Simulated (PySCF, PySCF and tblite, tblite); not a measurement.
# C4H8F2O2: conformers and averaged spectra

Which conformers does C4H8F2O2 (`COCC(F)(F)OC`) populate, and what do their averaged NMR parameters look like?

Computed with tblite 0.8.0 (tight binding) and PySCF 2.14.0 (DFT, with response routines of our own); each step states its level. Atoms count from 0 throughout.

## 1. The molecule as given

16 atoms, charge 0, multiplicity 1; geometry from: MMFF94s geometry.

Bonds of the start (Å): C0–H10 1.10, C0–H8 1.09, C0–H9 1.10, C0–O1 1.43, C2–C3 1.54, C2–H11 1.09, C2–H12 1.09, C3–F4 1.36, C3–F5 1.35, C3–O6 1.43, C7–H13 1.10, C7–H14 1.10, C7–H15 1.10, O1–C2 1.42, O6–C7 1.42.

## 2. GFN2-xTB relaxation, conformer 1

What the job is given:

```
{"job": {"xc": "GFN2-xTB", "basis": "xTB", "kind": "relax"}, "charge": 0, "multiplicity": 1}
C      2.101100    -0.657500     0.305700
O      1.736900    -0.485400    -1.069900
C      0.729500     0.494200    -1.274900
C     -0.664500     0.201900    -0.695400
F     -1.070100    -1.057200    -1.008900
F     -1.578200     1.059300    -1.208300
O     -0.689400     0.335600     0.725200
C     -1.963000     0.019000     1.258500
H      3.020100    -1.243400     0.352700
H      2.267200     0.310200     0.792800
H      1.313400    -1.215000     0.834200
H      1.080400     1.463900    -0.915800
H      0.609500     0.584400    -2.355000
H     -2.220200    -1.031400     1.051100
H     -2.740500     0.685800     0.846400
H     -1.940000     0.157100     2.350400
```

Launch:

```
OMP_NUM_THREADS=1 python ens_run.py task.json out
```

One launch serves the whole session.

The program printed:

```text
step      E/eV     max force
  0    -822.76874    2.467
  1    -822.89211    0.891
  2    -822.91771    0.431
  3    -822.92917    0.332
  4    -822.95239    0.256
  5    -822.95642    0.201
  6    -822.96175    0.163
  7    -822.96361    0.118
  8    -822.96542    0.102
  9    -822.96637    0.090
 10    -822.96759    0.116
 11    -822.96921    0.122
 12    -822.97136    0.116
 13    -822.97310    0.114
 14    -822.97411    0.094
 15    -822.97478    0.064
 16    -822.97539    0.061
 17    -822.97588    0.054
 18    -822.97617    0.036
 19    -822.97617    0.036
 20    -822.97627    0.033
 21    -822.97651    0.021
 22    -822.97657    0.022
 23    -822.97676    0.025
 24    -822.97687    0.030
 25    -822.97699    0.029
 26    -822.97710    0.023
 27    -822.97721    0.024
 28    -822.97730    0.023
 29    -822.97739    0.023
 30    -822.97747    0.022
 31    -822.97755    0.025
 32    -822.97767    0.030
 33    -822.97781    0.030
 34    -822.97796    0.032
 35    -822.97814    0.041
 36    -822.97833    0.046
 37    -822.97859    0.042
 38    -822.97890    0.038
 39    -822.97920    0.041
 40    -822.97941    0.039
 41    -822.97959    0.035
 42    -822.97972    0.028
 43    -822.97984    0.028
 44    -822.97996    0.028
 45    -822.98010    0.029
 46    -822.98026    0.029
 47    -822.98044    0.039
 48    -822.98064    0.047
 49    -822.98083    0.046
 50    -822.98101    0.036
 51    -822.98112    0.026
 52    -822.98119    0.023
 53    -822.98126    0.019
 54    -822.98132    0.017
 55    -822.98137    0.017
 56    -822.98143    0.017
 57    -822.98147    0.017
 58    -822.98150    0.016
 59    -822.98154    0.016
 60    -822.98159    0.018
 61    -822.98164    0.019
 62    -822.98169    0.018
 63    -822.98174    0.020
 64    -822.98179    0.018
 65    -822.98184    0.014
 66    -822.98186    0.010
 67    -822.98187    0.010
 68    -822.98189    0.010
 69    -822.98191    0.014
 70    -822.98193    0.016
 71    -822.98195    0.015
 72    -822.98199    0.016
 73    -822.98203    0.020
 74    -822.98209    0.019
 75    -822.98215    0.018
 76    -822.98220    0.018
 77    -822.98224    0.019
 78    -822.98229    0.022
 79    -822.98234    0.019
 80    -822.98238    0.020
 81    -822.98243    0.019
 82    -822.98248    0.021
 83    -822.98254    0.024
 84    -822.98259    0.017
 85    -822.98262    0.014
 86    -822.98266    0.016
 87    -822.98270    0.014
 88    -822.98274    0.012
 89    -822.98276    0.011
 90    -822.98278    0.011
 91    -822.98280    0.012
 92    -822.98283    0.015
 93    -822.98288    0.018
 94    -822.98292    0.017
 95    -822.98296    0.016
 96    -822.98300    0.019
 97    -822.98304    0.021
 98    -822.98308    0.018
 99    -822.98312    0.013
100    -822.98315    0.016
101    -822.98318    0.014
102    -822.98320    0.011
103    -822.98322    0.011
104    -822.98324    0.011
105    -822.98326    0.013
106    -822.98329    0.012
107    -822.98331    0.013
108    -822.98334    0.014
109    -822.98336    0.014
110    -822.98339    0.017
111    -822.98342    0.018
112    -822.98345    0.016
113    -822.98349    0.013
114    -822.98352    0.015
115    -822.98355    0.016
116    -822.98359    0.016
117    -822.98364    0.016
118    -822.98368    0.011
119    -822.98371    0.010
120    -822.98372    0.011
121    -822.98373    0.012
122    -822.98373    0.008
123    -822.98374    0.005
124    -822.98375    0.005
125    -822.98375    0.004
126    -822.98375    0.004
```

Relaxing gained 0.215 eV and moved the atoms by 0.19 Å on average (rms).

GFN2-xTB relaxation, conformer 2:

What the job is given:

```
{"job": {"xc": "GFN2-xTB", "basis": "xTB", "kind": "relax"}, "charge": 0, "multiplicity": 1}
C     -2.208200     0.598200    -0.182900
O     -1.793200    -0.010100     1.014900
C     -0.811600    -1.061400     0.822300
C      0.517000    -0.628900     0.188100
F      0.351100    -0.290500    -1.097000
F      1.369600    -1.691100     0.212100
O      1.125100     0.446900     0.886600
C      2.356200     0.830400     0.293000
H     -2.521500    -0.152000    -0.915100
H     -3.079400     1.237400     0.051700
H     -1.428800     1.233000    -0.593400
H     -0.626500    -1.485000     1.811100
H     -1.284300    -1.850900     0.228900
H      3.069200    -0.003300     0.293700
H      2.770700     1.657900     0.872200
H      2.187000     1.178300    -0.722700
```

The program printed:

```text
step      E/eV     max force
  0    -822.73526    2.415
  1    -822.88649    0.750
  2    -822.91055    0.428
  3    -822.92280    0.366
  4    -822.94987    0.378
  5    -822.95478    0.242
  6    -822.96107    0.172
  7    -822.96337    0.121
  8    -822.96477    0.077
  9    -822.96546    0.092
 10    -822.96658    0.127
 11    -822.96812    0.150
 12    -822.97008    0.132
 13    -822.97190    0.095
 14    -822.97337    0.108
 15    -822.97453    0.094
 16    -822.97537    0.069
 17    -822.97588    0.046
 18    -822.97616    0.037
 19    -822.97616    0.037
 20    -822.97627    0.031
 21    -822.97647    0.021
 22    -822.97652    0.022
 23    -822.97667    0.020
 24    -822.97676    0.024
 25    -822.97686    0.026
 26    -822.97697    0.034
 27    -822.97715    0.039
 28    -822.97739    0.039
 29    -822.97770    0.041
 30    -822.97804    0.042
 31    -822.97841    0.054
 32    -822.97880    0.067
 33    -822.97913    0.052
 34    -822.97933    0.025
 35    -822.97946    0.027
 36    -822.97960    0.034
 37    -822.97983    0.051
 38    -822.98013    0.055
 39    -822.98045    0.046
 40    -822.98069    0.049
 41    -822.98089    0.045
 42    -822.98108    0.036
 43    -822.98126    0.031
 44    -822.98140    0.034
 45    -822.98154    0.030
 46    -822.98170    0.034
 47    -822.98186    0.031
 48    -822.98197    0.021
 49    -822.98205    0.022
 50    -822.98212    0.020
 51    -822.98219    0.024
 52    -822.98226    0.026
 53    -822.98232    0.020
 54    -822.98238    0.018
 55    -822.98244    0.019
 56    -822.98249    0.016
 57    -822.98254    0.015
 58    -822.98258    0.017
 59    -822.98263    0.020
 60    -822.98269    0.020
 61    -822.98277    0.020
 62    -822.98283    0.021
 63    -822.98288    0.019
 64    -822.98292    0.014
 65    -822.98295    0.010
 66    -822.98296    0.009
 67    -822.98297    0.007
 68    -822.98298    0.009
 69    -822.98299    0.009
 70    -822.98301    0.009
 71    -822.98303    0.011
 72    -822.98305    0.012
 73    -822.98309    0.015
 74    -822.98312    0.016
 75    -822.98315    0.014
 76    -822.98317    0.011
 77    -822.98318    0.009
 78    -822.98319    0.009
 79    -822.98320    0.008
 80    -822.98321    0.010
 81    -822.98323    0.011
 82    -822.98325    0.011
 83    -822.98327    0.014
 84    -822.98329    0.016
 85    -822.98331    0.015
 86    -822.98335    0.020
 87    -822.98340    0.023
 88    -822.98346    0.018
 89    -822.98350    0.015
 90    -822.98353    0.011
 91    -822.98355    0.012
 92    -822.98357    0.016
 93    -822.98360    0.017
 94    -822.98362    0.017
 95    -822.98366    0.015
 96    -822.98369    0.014
 97    -822.98372    0.008
 98    -822.98373    0.007
 99    -822.98374    0.005
100    -822.98374    0.006
101    -822.98374    0.004
102    -822.98375    0.005
103    -822.98375    0.004
104    -822.98375    0.003
```

Gain 0.248 eV; displacement 0.16 Å root mean square.

## 3. GFN2-xTB relaxation, conformer 3

What the job is given:

```
{"job": {"xc": "GFN2-xTB", "basis": "xTB", "kind": "relax"}, "charge": 0, "multiplicity": 1}
C      2.504200     0.569300     0.124100
O      1.901400    -0.637500     0.559900
C      0.775300    -1.045300    -0.204600
C     -0.448600    -0.096700    -0.167300
F     -0.169600     1.076500    -0.752400
F     -0.816800     0.155500     1.116100
O     -1.554900    -0.684500    -0.840700
C     -2.693000     0.154800    -0.768600
H      3.462200     0.685900     0.633600
H      2.668000     0.550300    -0.950200
H      1.863700     1.422600     0.393300
H      1.077800    -1.200800    -1.244900
H      0.460100    -2.021700     0.185500
H     -3.016800     0.292500     0.260400
H     -3.514400    -0.330300    -1.316300
H     -2.505900     1.118500    -1.233100
```

The program printed:

```text
step      E/eV     max force
  0    -822.75242    2.113
  1    -822.85469    0.622
  2    -822.87465    0.344
  3    -822.88570    0.365
  4    -822.91196    0.425
  5    -822.91798    0.274
  6    -822.92490    0.189
  7    -822.92843    0.186
  8    -822.93139    0.148
  9    -822.93276    0.108
 10    -822.93392    0.098
 11    -822.93518    0.102
 12    -822.93671    0.125
 13    -822.93833    0.107
 14    -822.94005    0.105
 15    -822.94186    0.124
 16    -822.94364    0.113
 17    -822.94523    0.108
 18    -822.94669    0.094
 19    -822.94813    0.117
 20    -822.94940    0.096
 21    -822.95023    0.068
 22    -822.95067    0.050
 23    -822.95094    0.043
 24    -822.95119    0.045
 25    -822.95143    0.049
 26    -822.95167    0.049
 27    -822.95194    0.043
 28    -822.95228    0.049
 29    -822.95268    0.054
 30    -822.95306    0.046
 31    -822.95336    0.043
 32    -822.95362    0.039
 33    -822.95362    0.039
 34    -822.95374    0.035
 35    -822.95398    0.029
 36    -822.95406    0.032
 37    -822.95423    0.026
 38    -822.95434    0.029
 39    -822.95447    0.028
 40    -822.95459    0.031
 41    -822.95471    0.029
 42    -822.95483    0.030
 43    -822.95496    0.028
 44    -822.95511    0.033
 45    -822.95527    0.037
 46    -822.95545    0.037
 47    -822.95564    0.038
 48    -822.95585    0.041
 49    -822.95610    0.046
 50    -822.95637    0.054
 51    -822.95666    0.047
 52    -822.95693    0.044
 53    -822.95715    0.034
 54    -822.95729    0.022
 55    -822.95740    0.026
 56    -822.95751    0.029
 57    -822.95766    0.038
 58    -822.95784    0.036
 59    -822.95804    0.036
 60    -822.95829    0.040
 61    -822.95858    0.047
 62    -822.95889    0.045
 63    -822.95915    0.039
 64    -822.95934    0.041
 65    -822.95950    0.037
 66    -822.95968    0.035
 67    -822.95986    0.040
 68    -822.96003    0.030
 69    -822.96015    0.030
 70    -822.96028    0.032
 71    -822.96044    0.032
 72    -822.96062    0.032
 73    -822.96078    0.026
 74    -822.96089    0.030
 75    -822.96098    0.033
 76    -822.96108    0.026
 77    -822.96119    0.023
 78    -822.96128    0.016
 79    -822.96131    0.013
 80    -822.96135    0.011
 81    -822.96137    0.009
 82    -822.96139    0.010
 83    -822.96140    0.010
 84    -822.96142    0.010
 85    -822.96143    0.007
 86    -822.96143    0.008
 87    -822.96144    0.008
 88    -822.96146    0.008
 89    -822.96147    0.013
 90    -822.96149    0.017
 91    -822.96151    0.016
 92    -822.96154    0.014
 93    -822.96157    0.013
 94    -822.96159    0.009
 95    -822.96160    0.008
 96    -822.96162    0.008
 97    -822.96163    0.007
 98    -822.96164    0.007
 99    -822.96165    0.010
100    -822.96167    0.016
101    -822.96170    0.020
102    -822.96175    0.021
103    -822.96179    0.014
104    -822.96183    0.016
105    -822.96186    0.015
106    -822.96189    0.013
107    -822.96192    0.009
108    -822.96193    0.008
109    -822.96194    0.009
110    -822.96195    0.009
111    -822.96197    0.011
112    -822.96198    0.009
113    -822.96199    0.008
114    -822.96200    0.008
115    -822.96200    0.006
116    -822.96201    0.006
117    -822.96201    0.004
118    -822.96201    0.004
```

Relaxing gained 0.210 eV and moved the atoms by 0.21 Å on average (rms).

**GFN2-xTB relaxation, conformer 4**

What the job is given:

```
{"job": {"xc": "GFN2-xTB", "basis": "xTB", "kind": "relax"}, "charge": 0, "multiplicity": 1}
C     -2.816200     0.407600     0.630500
O     -1.436400     0.362200     0.893600
C     -0.738200    -0.527200     0.001500
C      0.759700    -0.571100     0.254800
F      1.333400    -1.459500    -0.592600
F      1.009400    -1.032600     1.513000
O      1.387400     0.687800     0.079400
C      2.770000     0.636000     0.419600
H     -3.285700     1.086900     1.351000
H     -3.008100     0.791800    -0.373700
H     -3.278200    -0.582100     0.743000
H     -1.168100    -1.534900     0.103800
H     -0.923500    -0.176200    -1.017900
H      2.904500     0.398500     1.473300
H      3.196800     1.624100     0.224900
H      3.285700    -0.102300    -0.190700
```

The program printed:

```text
step      E/eV     max force
  0    -822.71385    2.247
  1    -822.83374    0.737
  2    -822.85409    0.370
  3    -822.86442    0.298
  4    -822.88386    0.294
  5    -822.88851    0.214
  6    -822.89402    0.147
  7    -822.89607    0.133
  8    -822.89794    0.093
  9    -822.89901    0.088
 10    -822.90021    0.117
 11    -822.90149    0.130
 12    -822.90323    0.114
 13    -822.90531    0.125
 14    -822.90744    0.111
 15    -822.90909    0.079
 16    -822.91019    0.075
 17    -822.91096    0.064
 18    -822.91152    0.054
 19    -822.91184    0.044
 20    -822.91200    0.034
 21    -822.91200    0.034
 22    -822.91207    0.031
 23    -822.91234    0.031
 24    -822.91243    0.033
 25    -822.91269    0.032
 26    -822.91290    0.037
 27    -822.91318    0.042
 28    -822.91342    0.036
 29    -822.91362    0.036
 30    -822.91377    0.029
 31    -822.91391    0.031
 32    -822.91403    0.024
 33    -822.91413    0.021
 34    -822.91422    0.028
 35    -822.91432    0.033
 36    -822.91445    0.028
 37    -822.91458    0.026
 38    -822.91471    0.026
 39    -822.91481    0.027
 40    -822.91491    0.027
 41    -822.91500    0.022
 42    -822.91508    0.018
 43    -822.91512    0.013
 44    -822.91514    0.010
 45    -822.91515    0.009
 46    -822.91517    0.013
 47    -822.91520    0.014
 48    -822.91523    0.015
 49    -822.91526    0.019
 50    -822.91529    0.017
 51    -822.91533    0.015
 52    -822.91535    0.015
 53    -822.91537    0.009
 54    -822.91538    0.011
 55    -822.91540    0.011
 56    -822.91541    0.010
 57    -822.91543    0.010
 58    -822.91544    0.008
 59    -822.91546    0.010
 60    -822.91548    0.011
 61    -822.91550    0.016
 62    -822.91553    0.017
 63    -822.91554    0.012
 64    -822.91556    0.010
 65    -822.91558    0.011
 66    -822.91560    0.015
 67    -822.91562    0.017
 68    -822.91564    0.014
 69    -822.91566    0.013
 70    -822.91569    0.014
 71    -822.91570    0.010
 72    -822.91572    0.009
 73    -822.91573    0.009
 74    -822.91574    0.010
 75    -822.91575    0.009
 76    -822.91576    0.006
 77    -822.91576    0.005
 78    -822.91577    0.004
```

Relaxing gained 0.202 eV and moved the atoms by 0.10 Å on average (rms).

## 4. Shieldings, conformer 1: PBE0/pcSseg-1

What the job is given:

```
{"job": {"xc": "PBE0", "basis": "pcSseg-1", "kind": "nmr", "pop": true}, "charge": 0, "multiplicity": 1}
C      2.157461    -0.598497     0.325179
O      1.638549    -0.552073    -0.988461
C      0.722855     0.467624    -1.227453
C     -0.688115     0.185849    -0.679602
F     -1.161739    -0.996853    -1.169428
F     -1.546455     1.117185    -1.225945
O     -0.736000     0.222323     0.658634
C     -2.017048    -0.040441     1.241716
H      2.895674    -1.397485     0.321823
H      2.640513     0.350243     0.584672
H      1.380886    -0.815508     1.062338
H      1.047560     1.427591    -0.801749
H      0.628158     0.556013    -2.313148
H     -2.338311    -1.058303     1.012906
H     -2.755955     0.674158     0.875083
H     -1.875632     0.079593     2.312024
```

The program printed:

```text
coarse grid: 13648 points
cycle   1  E = -506.5338321746  dE =  1.096e+00  |g| = 9.731e-01  |ddm| = 3.307e+00
cycle   2  E = -506.3606643499  dE =  1.732e-01  |g| = 1.436e+00  |ddm| = 1.401e+00
cycle   3  E = -506.6926458489  dE = -3.320e-01  |g| = 7.834e-02  |ddm| = 8.934e-01
cycle   4  E = -506.6933771496  dE = -7.313e-04  |g| = 4.885e-02  |ddm| = 7.355e-02
cycle   5  E = -506.6937638345  dE = -3.867e-04  |g| = 1.052e-02  |ddm| = 3.463e-02
cycle   6  E = -506.6937812539  dE = -1.742e-05  |g| = 2.855e-03  |ddm| = 8.382e-03
cycle   7  E = -506.6937828939  dE = -1.640e-06  |g| = 4.394e-04  |ddm| = 2.341e-03
final grid: 133432 points
cycle   8  E = -506.7761475286  dE = -4.702e-05  |g| = 1.338e-02  |ddm| = 2.721e-02
cycle   9  E = -506.7761199725  dE =  2.756e-05  |g| = 1.864e-02  |ddm| = 1.685e-02
cycle  10  E = -506.7761798325  dE = -5.986e-05  |g| = 1.392e-03  |ddm| = 9.983e-03
cycle  11  E = -506.7761802465  dE = -4.140e-07  |g| = 2.381e-04  |ddm| = 1.286e-03
cycle  12  E = -506.7761802543  dE = -7.759e-09  |g| = 1.250e-04  |ddm| = 2.363e-04
cycle  13  E = -506.7761802564  dE = -2.095e-09  |g| = 2.215e-05  |ddm| = 7.141e-05
cycle  14  E = -506.7761802565  dE = -8.038e-11  |g| = 6.989e-06  |ddm| = 1.882e-05
converged SCF energy = -506.7761802565

GIAO shielding tensors (ppm)
atom      isotropic    diamagn.    paramagn.     s11        s22        s33       span
  0 C      125.542     246.299    -120.757     92.578    102.719    181.330     88.752
  1 O      325.177     392.533     -67.356    303.030    321.927    350.575     47.545
  2 C      110.449     245.362    -134.913     87.495     98.031    145.821     58.326
  3 C       55.783     245.456    -189.672     45.863     57.681     63.806     17.944
  4 F      279.661     476.570    -196.909    171.172    316.402    351.410    180.238
  5 F      272.605     475.231    -202.627    161.360    295.310    361.144    199.785
  6 O      242.417     400.956    -158.539    189.883    248.366    289.003     99.120
  7 C      135.431     243.510    -108.079    107.212    113.331    185.750     78.537
  8 H       28.006      28.567      -0.561     24.115     25.541     34.362     10.247
  9 H       28.647      29.572      -0.926     25.024     26.496     34.420      9.397
 10 H       27.560      31.621      -4.060     22.147     28.687     31.847      9.700
 11 H       28.352      30.393      -2.041     24.530     29.070     31.456      6.926
 12 H       27.604      28.143      -0.539     23.018     28.062     31.732      8.714
 13 H       27.726      28.745      -1.019     23.076     26.142     33.960     10.884
 14 H       27.681      27.986      -0.305     22.933     26.138     33.974     11.041
 15 H       28.062      28.633      -0.572     23.894     25.998     34.293     10.399
```

It took 20 s on 1 thread of Intel Xeon 6975P-C, shared host; peak memory 0.8 GiB.

This run: HOMO -7.67 eV, LUMO 1.60 eV; dipole 2.40 D.

(Continued in part 2 of 3.)
